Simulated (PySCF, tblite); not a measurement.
# C₁₀H₁₀Fe: changes of charge

Aim: compute the changes of charge of C₁₀H₁₀Fe.

Computed with tblite 0.8.0 and PySCF 2.14.0 and routines of our own; the level stands in each step. Atoms count from 0.

## 1. The system as given

21 atoms, charge 0, multiplicity 1; geometry from: start built from the parent or by distance geometry.

## 2. Relaxing the molecule with GFN2-xTB

What the job is given:

```
{"job": {"kind": "relax", "xc": "GFN2-xTB", "basis": "xTB"}, "charge": 0, "multiplicity": 1}
Fe     0.016600    -0.004400    -0.004900
C      1.200700     0.008400     1.615100
C      0.393500     1.147600     1.639000
C     -0.983400     0.732600     1.613700
C     -0.987700    -0.711600     1.646600
C      0.359400    -1.153400     1.628600
C      1.213200     0.006900    -1.648400
C      0.386400     1.163600    -1.631700
C     -0.971900     0.707600    -1.637300
C     -0.990600    -0.713900    -1.630500
C      0.367500    -1.156000    -1.643200
H      2.291700    -0.009700     1.619400
H      0.704000     2.192100     1.631800
H     -1.852700     1.358100     1.603000
H     -1.874300    -1.328600     1.614200
H      0.698000    -2.186000     1.639200
H      2.302800     0.007000    -1.614800
H      0.708200     2.178600    -1.620200
H     -1.863700     1.360400    -1.606600
H     -1.852900    -1.348000    -1.605700
H      0.703100    -2.175000    -1.611000
```

The run is started by

```sh
$ OMP_NUM_THREADS=4 python redox_run.py task.json out
```

One launch serves the whole session: the jobs run in the order shown.

Standard output:

```text
step      E/eV     max force
  0    -804.74580    1.408
  1    -804.82236    0.624
  2    -804.84478    0.325
  3    -804.86658    0.255
  4    -804.87387    0.196
  5    -804.88452    0.214
  6    -804.89957    0.305
  7    -804.92481    0.368
  8    -804.95120    0.360
  9    -804.97057    0.277
 10    -804.98453    0.246
 11    -805.00006    0.285
 12    -805.01565    0.282
 13    -805.02702    0.216
 14    -805.03289    0.208
 15    -805.03582    0.131
 16    -805.03769    0.091
 17    -805.03854    0.052
 18    -805.03891    0.052
 19    -805.03923    0.046
 20    -805.03961    0.056
 21    -805.03989    0.047
 22    -805.04003    0.024
 23    -805.04008    0.018
 24    -805.04013    0.018
 25    -805.04017    0.016
 26    -805.04020    0.012
 27    -805.04022    0.012
 28    -805.04023    0.009
```

Relaxation path:

| step | energy from step 0 (eV) | largest force (eV/Å) |
| --- | --- | --- |
| 0 | 0.0000 | 1.4083 |
| 1 | -0.0766 | 0.6235 |
| 2 | -0.0990 | 0.3253 |
| 3 | -0.1208 | 0.2550 |
| 4 | -0.1281 | 0.1958 |
| 5 | -0.1387 | 0.2143 |
| 6 | -0.1538 | 0.3050 |
| 7 | -0.1790 | 0.3676 |
| 8 | -0.2054 | 0.3600 |
| 9 | -0.2248 | 0.2767 |
| 10 | -0.2387 | 0.2461 |
| 11 | -0.2543 | 0.2853 |
| 12 | -0.2699 | 0.2817 |
| 13 | -0.2812 | 0.2162 |
| 14 | -0.2871 | 0.2079 |
| 15 | -0.2900 | 0.1309 |
| 16 | -0.2919 | 0.0909 |
| 17 | -0.2927 | 0.0521 |
| 18 | -0.2931 | 0.0523 |
| 19 | -0.2934 | 0.0457 |
| 20 | -0.2938 | 0.0556 |
| 21 | -0.2941 | 0.0468 |
| 22 | -0.2942 | 0.0237 |
| 23 | -0.2943 | 0.0180 |
| 24 | -0.2943 | 0.0179 |
| 25 | -0.2944 | 0.0162 |
| 26 | -0.2944 | 0.0122 |
| 27 | -0.2944 | 0.0122 |
| 28 | -0.2944 | 0.0093 |

Close pairs (by a distance rule), those that changed most:

| bond | before (Å) | after (Å) | change (Å) |
| --- | --- | --- | --- |
| Fe0–C1 | 2.007 | 2.160 | +0.153 |
| Fe0–C5 | 2.026 | 2.159 | +0.132 |
| Fe0–C10 | 2.033 | 2.159 | +0.126 |
| Fe0–C6 | 2.033 | 2.158 | +0.125 |
| Fe0–C8 | 2.037 | 2.159 | +0.122 |
| Fe0–C7 | 2.037 | 2.158 | +0.121 |
| Fe0–C9 | 2.040 | 2.159 | +0.119 |
| Fe0–C3 | 2.040 | 2.158 | +0.117 |

The next job starts from the end point, and lists it.

## 3. Infrared spectrum with GFN2-xTB

What the job is given:

```
{"job": {"kind": "ir", "xc": "GFN2-xTB", "basis": "xTB"}, "charge": 0, "multiplicity": 1}
Fe     0.000091     0.003143    -0.000669
C      1.199797    -0.000315     1.795699
C      0.374794     1.147509     1.791872
C     -0.971723     0.717255     1.788665
C     -0.978941    -0.696316     1.790282
C      0.363240    -1.139785     1.794300
C      1.202044     0.000839    -1.793400
C      0.371606     1.144869    -1.793435
C     -0.973077     0.708956    -1.793530
C     -0.973949    -0.704500    -1.793028
C      0.370302    -1.142092    -1.792801
H      2.274565    -0.006060     1.861818
H      0.711901     2.168586     1.851320
H     -1.838019     1.353580     1.847381
H     -1.852091    -1.323496     1.848920
H      0.690758    -2.163600     1.856278
H      2.277153     0.000281    -1.852502
H      0.704432     2.167024    -1.853144
H     -1.842349     1.341363    -1.853561
H     -1.843943    -1.336277    -1.852358
H      0.701303    -2.164882    -1.851823
```

Standard output:

```text
mode    cm-1     km/mol
  1      12.8      0.00
  2      91.7      0.00
  3      91.9      0.00
  4     135.4      0.00
  5     221.7      0.00
  6     221.8      0.00
  7     310.8      7.37
  8     370.7      9.96
  9     370.9      9.89
 10     520.0      0.00
 11     520.0      0.00
 12     527.7      0.00
 13     527.7      0.00
 14     760.4      6.26
 15     767.3      0.00
 16     771.3      0.00
 17     771.3      0.00
 18     774.5      0.00
 19     774.9      0.00
 20     781.9      0.00
 21     781.9      0.00
 22     789.7     11.71
 23     790.1     11.68
 24     817.6      0.01
 25     817.7      0.01
 26     827.9      0.00
 27     828.1      0.00
 28    1031.4      0.03
 29    1031.6      0.01
 30    1032.8     11.08
 31    1033.0     11.09
 32    1060.2      0.00
 33    1060.4      0.00
 34    1066.4      0.00
 35    1066.5      0.01
 36    1165.2      0.00
 37    1171.6     17.26
 38    1209.6      0.00
 39    1209.8      0.01
 40    1343.6      0.00
 41    1343.6      0.00
 42    1370.9      0.00
 43    1371.0      0.00
 44    1408.7     16.10
 45    1408.9     15.88
 46    1410.2      0.11
 47    1410.4      0.04
 48    3101.1      0.12
 49    3101.7      0.35
 50    3105.6      0.16
 51    3106.1      0.24
 52    3117.9    109.16
 53    3118.5     54.58
 54    3119.2    132.96
 55    3119.5     10.29
 56    3124.2      0.93
 57    3125.5     19.55
ZPE 420.624  H(298)-E 450.432  G(298)-E 332.645 kJ/mol  S 395.06 J/(mol K)
```

The strongest bands and the atoms that carry them (share of the mass-weighted mode):

| cm⁻¹ | km/mol | atoms |
| --- | --- | --- |
| 790 | 11.7 | H13 16 %, H18 16 %, H15 13 %, H20 12 % |
| 1172 | 17.3 |  |
| 1409 | 16.1 | C8 11 %, C10 10 % |
| 1409 | 15.9 |  |
| 3118 | 109.2 | H12 33 %, H14 28 %, H11 18 % |
| 3118 | 54.6 | H19 31 %, H16 28 %, H18 14 %, H17 13 % |
| 3119 | 133.0 | H13 21 %, H15 19 %, H11 18 %, H20 15 % |
| 3126 | 19.6 | H13 13 %, H14 12 %, H17 11 % |

## 4. Single point (C₁₀H₁₀Fe): CAM-B3LYP-D3(BJ)/ma-def2-TZVP

Geometry: PBE0-D3(BJ)/def2-SVP.

What the job is given:

```
{"job": {"kind": "sp", "xc": "CAM-B3LYP", "basis": "ma-def2-TZVP", "d3": "d3bj", "grid": 2}, "charge": 0, "multiplicity": 1}
Fe     0.000321     0.001711     0.000374
C      1.211434    -0.000304     1.638148
C      0.376095     1.155187     1.635854
C     -0.980919     0.717968     1.634323
C     -0.984428    -0.707779     1.635260
C      0.370408    -1.151654     1.637345
C      1.212814     0.001082    -1.637397
C      0.374985     1.154611    -1.636754
C     -0.980939     0.714428    -1.636074
C     -0.981281    -0.711200    -1.635850
C      0.374426    -1.152037    -1.636375
H      2.300191    -0.003008     1.619510
H      0.715138     2.189793     1.615236
H     -1.860150     1.359983     1.611914
H     -1.866789    -1.345515     1.613711
H      0.704361    -2.187940     1.618152
H      2.301558     0.000811    -1.617774
H      0.711723     2.189982    -1.616711
H     -1.861608     1.354517    -1.614996
H     -1.862252    -1.350867    -1.614579
H      0.710647    -2.187569    -1.616088
```

Standard output:

```text
coarse grid: 83976 points
cycle   1  E = -1637.7139846004  dE =  1.428e+01  |g| = 7.105e+00  |ddm| = 2.420e+01
cycle   2  E = -1543.6191898389  dE =  9.409e+01  |g| = 2.786e+01  |ddm| = 8.300e+01
cycle   3  E = -1613.9333103341  dE = -7.031e+01  |g| = 1.710e+01  |ddm| = 3.766e+01
cycle   4  E = -1629.4086852442  dE = -1.548e+01  |g| = 1.299e+01  |ddm| = 2.314e+01
cycle   5  E = -1640.8272658240  dE = -1.142e+01  |g| = 8.735e+00  |ddm| = 2.308e+01
cycle   6  E = -1647.1859882304  dE = -6.359e+00  |g| = 5.350e+00  |ddm| = 5.343e+00
cycle   7  E = -1647.0269349733  dE =  1.591e-01  |g| = 5.774e+00  |ddm| = 1.410e+00
cycle   8  E = -1646.4128590556  dE =  6.141e-01  |g| = 6.203e+00  |ddm| = 8.273e-01
cycle   9  E = -1649.3123720577  dE = -2.900e+00  |g| = 3.646e+00  |ddm| = 2.565e+00
cycle  10  E = -1647.9691186741  dE =  1.343e+00  |g| = 4.606e+00  |ddm| = 4.412e+00
cycle  11  E = -1650.7994181338  dE = -2.830e+00  |g| = 2.703e-01  |ddm| = 2.751e+00
cycle  12  E = -1650.8105968999  dE = -1.118e-02  |g| = 1.823e-01  |ddm| = 4.300e-01
cycle  13  E = -1650.8133800335  dE = -2.783e-03  |g| = 1.312e-01  |ddm| = 1.401e-01
cycle  14  E = -1650.8152284911  dE = -1.848e-03  |g| = 5.504e-02  |ddm| = 8.014e-02
cycle  15  E = -1650.8156484396  dE = -4.199e-04  |g| = 1.276e-02  |ddm| = 6.437e-02
cycle  16  E = -1650.8156713628  dE = -2.292e-05  |g| = 2.780e-03  |ddm| = 1.408e-02
cycle  17  E = -1650.8156722100  dE = -8.472e-07  |g| = 7.936e-04  |ddm| = 2.311e-03
final grid: 179056 points
cycle  18  E = -1650.8157332243  dE =  4.661e-07  |g| = 2.547e-03  |ddm| = 1.668e-02
cycle  19  E = -1650.8157191385  dE =  1.409e-05  |g| = 1.154e-02  |ddm| = 8.083e-03
cycle  20  E = -1650.8157339689  dE = -1.483e-05  |g| = 5.506e-04  |ddm| = 6.302e-03
cycle  21  E = -1650.8157340352  dE = -6.638e-08  |g| = 5.886e-05  |ddm| = 7.864e-04
cycle  22  E = -1650.8157340368  dE = -1.595e-09  |g| = 3.026e-05  |ddm| = 2.681e-04
converged SCF energy = -1650.8157340368
```

Run time: 42 s. Hardware: 4 threads of Intel Xeon 6975P-C, shared host; peak memory 4.3 GiB.

## 5. Geometry optimisation with GFN2-xTB

This step treats C10H10Fe+ (doublet).

What the job is given:

```
{"job": {"kind": "relax", "xc": "GFN2-xTB", "basis": "xTB"}, "charge": 1, "multiplicity": 2}
Fe     0.014200    -0.002200    -0.005700
C      1.192000     0.008200     1.739000
C      0.395200     1.145700     1.720700
C     -0.983000     0.739100     1.635200
C     -0.990300    -0.708800     1.670100
C      0.355800    -1.147800     1.713800
C      1.205100     0.007900    -1.772200
C      0.386100     1.161300    -1.714900
C     -0.972800     0.711000    -1.659800
C     -0.991700    -0.714400    -1.653300
C      0.366700    -1.151100    -1.727000
H      2.284400    -0.012400     1.774600
H      0.713900     2.188700     1.726000
H     -1.849100     1.369500     1.612300
H     -1.876400    -1.327100     1.626300
H      0.697900    -2.180600     1.738500
H      2.296000     0.007700    -1.769900
H      0.713900     2.175500    -1.716700
H     -1.862700     1.367000    -1.617600
H     -1.852200    -1.351500    -1.616700
H      0.708000    -2.169600    -1.707500
```

Standard output:

```text
step      E/eV     max force
  0    -793.38025    1.558
  1    -793.45609    0.625
  2    -793.47748    0.281
  3    -793.49728    0.256
  4    -793.50433    0.200
  5    -793.51306    0.198
  6    -793.52625    0.268
  7    -793.55172    0.406
  8    -793.58188    0.440
  9    -793.60461    0.420
 10    -793.61976    0.376
 11    -793.63190    0.301
 12    -793.64237    0.271
 13    -793.65085    0.180
 14    -793.65522    0.104
 15    -793.65736    0.091
 16    -793.65914    0.103
 17    -793.66045    0.068
 18    -793.66109    0.055
 19    -793.66141    0.047
 20    -793.66167    0.041
 21    -793.66188    0.036
 22    -793.66199    0.021
 23    -793.66204    0.015
 24    -793.66207    0.018
 25    -793.66212    0.021
 26    -793.66216    0.019
 27    -793.66219    0.013
 28    -793.66222    0.012
 29    -793.66224    0.013
 30    -793.66227    0.011
 31    -793.66228    0.007
```

Along the way:

| step | energy from step 0 (eV) | largest force (eV/Å) |
| --- | --- | --- |
| 0 | 0.0000 | 1.5585 |
| 1 | -0.0758 | 0.6250 |
| 2 | -0.0972 | 0.2807 |
| 3 | -0.1170 | 0.2563 |
| 4 | -0.1241 | 0.2001 |
| 5 | -0.1328 | 0.1980 |
| 6 | -0.1460 | 0.2685 |
| 7 | -0.1715 | 0.4060 |
| 8 | -0.2016 | 0.4402 |
| 9 | -0.2244 | 0.4195 |
| 10 | -0.2395 | 0.3755 |
| 11 | -0.2516 | 0.3006 |
| 12 | -0.2621 | 0.2706 |
| 13 | -0.2706 | 0.1803 |
| 14 | -0.2750 | 0.1038 |
| 15 | -0.2771 | 0.0910 |
| 16 | -0.2789 | 0.1026 |
| 17 | -0.2802 | 0.0683 |
| 18 | -0.2808 | 0.0553 |
| 19 | -0.2812 | 0.0472 |
| 20 | -0.2814 | 0.0408 |
| 21 | -0.2816 | 0.0365 |
| 22 | -0.2817 | 0.0208 |
| 23 | -0.2818 | 0.0152 |
| 24 | -0.2818 | 0.0178 |
| 25 | -0.2819 | 0.0206 |
| 26 | -0.2819 | 0.0185 |
| 27 | -0.2819 | 0.0134 |
| 28 | -0.2820 | 0.0124 |
| 29 | -0.2820 | 0.0133 |
| 30 | -0.2820 | 0.0108 |
| 31 | -0.2820 | 0.0073 |

Distances of close pairs at the start and the end, largest changes first:

| bond | before (Å) | after (Å) | change (Å) |
| --- | --- | --- | --- |
| Fe0–C8 | 2.054 | 2.183 | +0.129 |
| Fe0–C9 | 2.058 | 2.184 | +0.126 |
| Fe0–C3 | 2.058 | 2.183 | +0.125 |
| Fe0–C5 | 2.094 | 2.202 | +0.107 |
| Fe0–C1 | 2.105 | 2.212 | +0.107 |
| Fe0–C4 | 2.078 | 2.184 | +0.106 |
| Fe0–C10 | 2.099 | 2.202 | +0.102 |
| Fe0–C7 | 2.101 | 2.200 | +0.099 |

The end geometry stands in the next job.

## 6. Vibrational analysis with GFN2-xTB

What the job is given:

```
{"job": {"kind": "ir", "xc": "GFN2-xTB", "basis": "xTB"}, "charge": 1, "multiplicity": 2}
Fe     0.020968     0.004708    -0.000737
C      1.199009    -0.000423     1.871523
C      0.376454     1.150351     1.844757
C     -0.972507     0.723436     1.805427
C     -0.982756    -0.692334     1.808956
C      0.359651    -1.139050     1.849642
C      1.202076     0.001695    -1.870111
C      0.372108     1.147176    -1.847211
C     -0.973965     0.711415    -1.810567
C     -0.975141    -0.704244    -1.810513
C      0.370146    -1.142275    -1.847395
H      2.270244    -0.008286     1.978530
H      0.713297     2.169060     1.931911
H     -1.838443     1.360747     1.859493
H     -1.857425    -1.317094     1.866353
H      0.682047    -2.162128     1.940500
H      2.273584     0.000954    -1.973065
H      0.702266     2.168081    -1.933315
H     -1.843782     1.342764    -1.868125
H     -1.845701    -1.334633    -1.868112
H      0.698696    -2.163808    -1.932852
```

Standard output:

```text
mode    cm-1     km/mol
  1       3.8      0.01
  2      65.6      1.22
  3      66.3      1.20
  4     153.1      0.00
  5     214.5      0.08
  6     214.7      0.02
  7     299.9     11.53
  8     300.5     11.43
  9     334.9     13.27
 10     482.4      0.00
 11     483.7      0.00
 12     502.8      0.01
 13     505.5      0.01
 14     766.1      0.00
 15     766.1      0.02
 16     775.3     40.80
 17     780.5      0.38
 18     782.2      0.01
 19     782.4      0.00
 20     807.6      0.03
 21     807.7      0.08
 22     815.7      9.84
 23     815.9      9.65
 24     837.6      0.00
 25     837.9      0.01
 26     839.0      0.02
 27     839.2      0.02
 28    1024.0     18.17
 29    1024.1     17.88
 30    1024.3      1.09
 31    1024.3      1.15
 32    1048.7      0.01
 33    1049.4      0.01
 34    1057.3      0.01
 35    1057.5      0.02
 36    1158.3      0.00
 37    1165.9      0.20
 38    1191.7      0.03
 39    1192.0      0.01
 40    1303.6      0.00
 41    1304.8      0.00
 42    1348.7      0.00
 43    1350.4      0.00
 44    1389.4      0.52
 45    1389.4      0.52
 46    1392.4      0.00
 47    1392.4      0.00
 48    3116.6      0.03
 49    3116.9      0.02
 50    3118.4      0.04
 51    3118.9      0.05
 52    3130.9      0.03
 53    3131.4      0.02
 54    3133.2      0.00
 55    3133.4      0.01
 56    3134.4      0.11
 57    3137.1      2.36
ZPE 418.937  H(298)-E 449.526  G(298)-E 323.075 kJ/mol  S 424.12 J/(mol K)
```

Which atoms move in the most intense modes:

| cm⁻¹ | km/mol | atoms |
| --- | --- | --- |
| 300 | 11.5 | Fe0 55 % |
| 300 | 11.4 | Fe0 55 % |
| 335 | 13.3 | Fe0 69 % |
| 775 | 40.8 | H16 11 %, H20 10 %, H17 10 % |
| 816 | 9.8 | H12 17 %, H17 15 %, H14 12 %, H19 12 % |
| 816 | 9.7 | H13 17 %, H18 15 %, H11 15 %, H16 13 % |
| 1024 | 18.2 | H20 20 %, H18 20 % |
| 1024 | 17.9 | H19 23 %, H16 16 %, H17 13 % |

## 7. Single point (C10H10Fe): CAM-B3LYP-D3(BJ)/ma-def2-TZVP

Geometry: PBE0-D3(BJ)/def2-SVP, that of another charge or spin state.

What the job is given:

```
{"job": {"kind": "sp", "xc": "CAM-B3LYP", "basis": "ma-def2-TZVP", "d3": "d3bj", "grid": 2}, "charge": 0, "multiplicity": 1}
Fe    -0.002085     0.003936    -0.000460
C      1.202683    -0.000421     1.761993
C      0.377742     1.153263     1.717496
C     -0.980490     0.724463     1.655781
C     -0.987033    -0.704961     1.658772
C      0.366789    -1.146090     1.722546
C      1.204666     0.002106    -1.761241
C      0.374618     1.152274    -1.719956
C     -0.981820     0.717790    -1.658545
C     -0.982312    -0.711674    -1.658558
C      0.373589    -1.147170    -1.720175
H      2.292828    -0.005696     1.774695
H      0.725042     2.186384     1.709415
H     -1.856501     1.371453     1.621180
H     -1.868898    -1.344053     1.625808
H      0.704226    -2.182512     1.717501
H      2.294825     0.001558    -1.772900
H      0.717398     2.186924    -1.713183
H     -1.860585     1.361140    -1.625961
H     -1.861540    -1.354379    -1.625515
H      0.715525    -2.182106    -1.712662
```

Standard output:

```text
coarse grid: 83976 points
cycle   1  E = -1637.3671278455  dE =  1.451e+01  |g| = 7.027e+00  |ddm| = 2.591e+01
cycle   2  E = -1536.6760968289  dE =  1.007e+02  |g| = 2.816e+01  |ddm| = 7.669e+01
cycle   3  E = -1610.5731859797  dE = -7.390e+01  |g| = 1.764e+01  |ddm| = 3.325e+01
cycle   4  E = -1627.1366925737  dE = -1.656e+01  |g| = 1.358e+01  |ddm| = 2.125e+01
cycle   5  E = -1638.8737701880  dE = -1.174e+01  |g| = 9.495e+00  |ddm| = 2.359e+01
cycle   6  E = -1645.6633892736  dE = -6.790e+00  |g| = 6.208e+00  |ddm| = 7.314e+00
cycle   7  E = -1647.1322131845  dE = -1.469e+00  |g| = 5.466e+00  |ddm| = 1.883e+00
cycle   8  E = -1646.6256571434  dE =  5.066e-01  |g| = 5.920e+00  |ddm| = 1.266e+00
cycle   9  E = -1647.5362096437  dE = -9.106e-01  |g| = 5.304e+00  |ddm| = 7.762e-01
cycle  10  E = -1637.6830171982  dE =  9.853e+00  |g| = 6.894e+00  |ddm| = 7.546e+01
cycle  11  E = -1650.6138799164  dE = -1.293e+01  |g| = 1.176e+00  |ddm| = 7.559e+01
cycle  12  E = -1650.7335850924  dE = -1.197e-01  |g| = 8.023e-01  |ddm| = 1.258e+00
cycle  13  E = -1650.8101241807  dE = -7.654e-02  |g| = 1.108e-01  |ddm| = 5.591e-01
cycle  14  E = -1650.8130506539  dE = -2.926e-03  |g| = 7.452e-02  |ddm| = 2.165e-01
cycle  15  E = -1650.8139710995  dE = -9.204e-04  |g| = 8.980e-03  |ddm| = 8.269e-02
cycle  16  E = -1650.8140136617  dE = -4.256e-05  |g| = 4.812e-03  |ddm| = 2.515e-02
cycle  17  E = -1650.8140248936  dE = -1.123e-05  |g| = 2.775e-03  |ddm| = 1.546e-02
cycle  18  E = -1650.8140269856  dE = -2.092e-06  |g| = 7.460e-04  |ddm| = 6.373e-03
final grid: 179056 points
cycle  19  E = -1650.8141278390  dE = -8.377e-08  |g| = 1.011e-03  |ddm| = 1.543e-02
cycle  20  E = -1650.8141274376  dE =  4.015e-07  |g| = 1.988e-03  |ddm| = 3.805e-03
cycle  21  E = -1650.8141278724  dE = -4.348e-07  |g| = 1.290e-03  |ddm| = 1.868e-03
cycle  22  E = -1650.8141280703  dE = -1.979e-07  |g| = 5.141e-05  |ddm| = 9.008e-04
cycle  23  E = -1650.8141280720  dE = -1.666e-09  |g| = 3.086e-05  |ddm| = 2.065e-04
converged SCF energy = -1650.8141280720
```

It took 40 s on 4 threads of Intel Xeon 6975P-C, shared host; peak memory 4.3 GiB.

## 8. Single point (C₁₀H₁₀Fe+ (doublet)): CAM-B3LYP-D3(BJ)/ma-def2-TZVP

Geometry: PBE0-D3(BJ)/def2-SVP.

Settings changed since step 7:

```diff
@@ -1,2 +1,2 @@
-{"job": {"kind": "sp", "xc": "CAM-B3LYP", "basis": "ma-def2-TZVP", "d3": "d3bj", "grid": 2}, "charge": 0, "multiplicity": 1}
+{"job": {"kind": "sp", "xc": "CAM-B3LYP", "basis": "ma-def2-TZVP", "d3": "d3bj", "grid": 2}, "charge": 1, "multiplicity": 2}
 Fe    -0.002085     0.003936    -0.000460
```

Standard output:

```text
final grid: 179056 points
cycle   1  E = -1650.5788072356  dE = -1.696e-10  |g| = 2.305e-05  |ddm| = 2.950e-05
converged SCF energy = -1650.5788072356
```

Wall time 7.3 min (4 threads of Intel Xeon 6975P-C, shared host); peak memory 4.6 GiB.

## 9. Single point (C10H10Fe): CAM-B3LYP-D3(BJ)/ma-def2-TZVP in acetonitrile

Geometry: PBE0-D3(BJ)/def2-SVP.

What the job is given:

```
{"job": {"kind": "sp", "xc": "CAM-B3LYP", "basis": "ma-def2-TZVP", "d3": "d3bj", "grid": 2, "solvent": "acetonitrile"}, "charge": 0, "multiplicity": 1}
Fe     0.000321     0.001711     0.000374
C      1.211434    -0.000304     1.638148
C      0.376095     1.155187     1.635854
C     -0.980919     0.717968     1.634323
C     -0.984428    -0.707779     1.635260
C      0.370408    -1.151654     1.637345
C      1.212814     0.001082    -1.637397
C      0.374985     1.154611    -1.636754
C     -0.980939     0.714428    -1.636074
C     -0.981281    -0.711200    -1.635850
C      0.374426    -1.152037    -1.636375
H      2.300191    -0.003008     1.619510
H      0.715138     2.189793     1.615236
H     -1.860150     1.359983     1.611914
H     -1.866789    -1.345515     1.613711
H      0.704361    -2.187940     1.618152
H      2.301558     0.000811    -1.617774
H      0.711723     2.189982    -1.616711
H     -1.861608     1.354517    -1.614996
H     -1.862252    -1.350867    -1.614579
H      0.710647    -2.187569    -1.616088
```

Standard output:

```text
final grid: 179056 points
cycle   1  E = -1650.8221171483  dE = -5.975e-04  |g| = 2.140e-02  |ddm| = 9.339e-01
cycle   2  E = -1650.8218706351  dE =  2.465e-04  |g| = 5.482e-02  |ddm| = 2.156e-01
cycle   3  E = -1650.8221699681  dE = -2.993e-04  |g| = 2.252e-02  |ddm| = 3.073e-02
cycle   4  E = -1650.8222330798  dE = -6.311e-05  |g| = 1.536e-03  |ddm| = 3.474e-02
cycle   5  E = -1650.8222338013  dE = -7.215e-07  |g| = 1.126e-03  |ddm| = 2.830e-02
cycle   6  E = -1650.8222340439  dE = -2.426e-07  |g| = 3.233e-04  |ddm| = 9.706e-03
cycle   7  E = -1650.8222340582  dE = -1.428e-08  |g| = 2.662e-05  |ddm| = 8.091e-04
cycle   8  E = -1650.8222340584  dE = -2.219e-10  |g| = 5.454e-06  |ddm| = 1.355e-04
converged SCF energy = -1650.8222340584
```

Wall time 24 s (4 threads of Intel Xeon 6975P-C, shared host); peak memory 4.5 GiB.

(Part 1 of 2 ends here.)
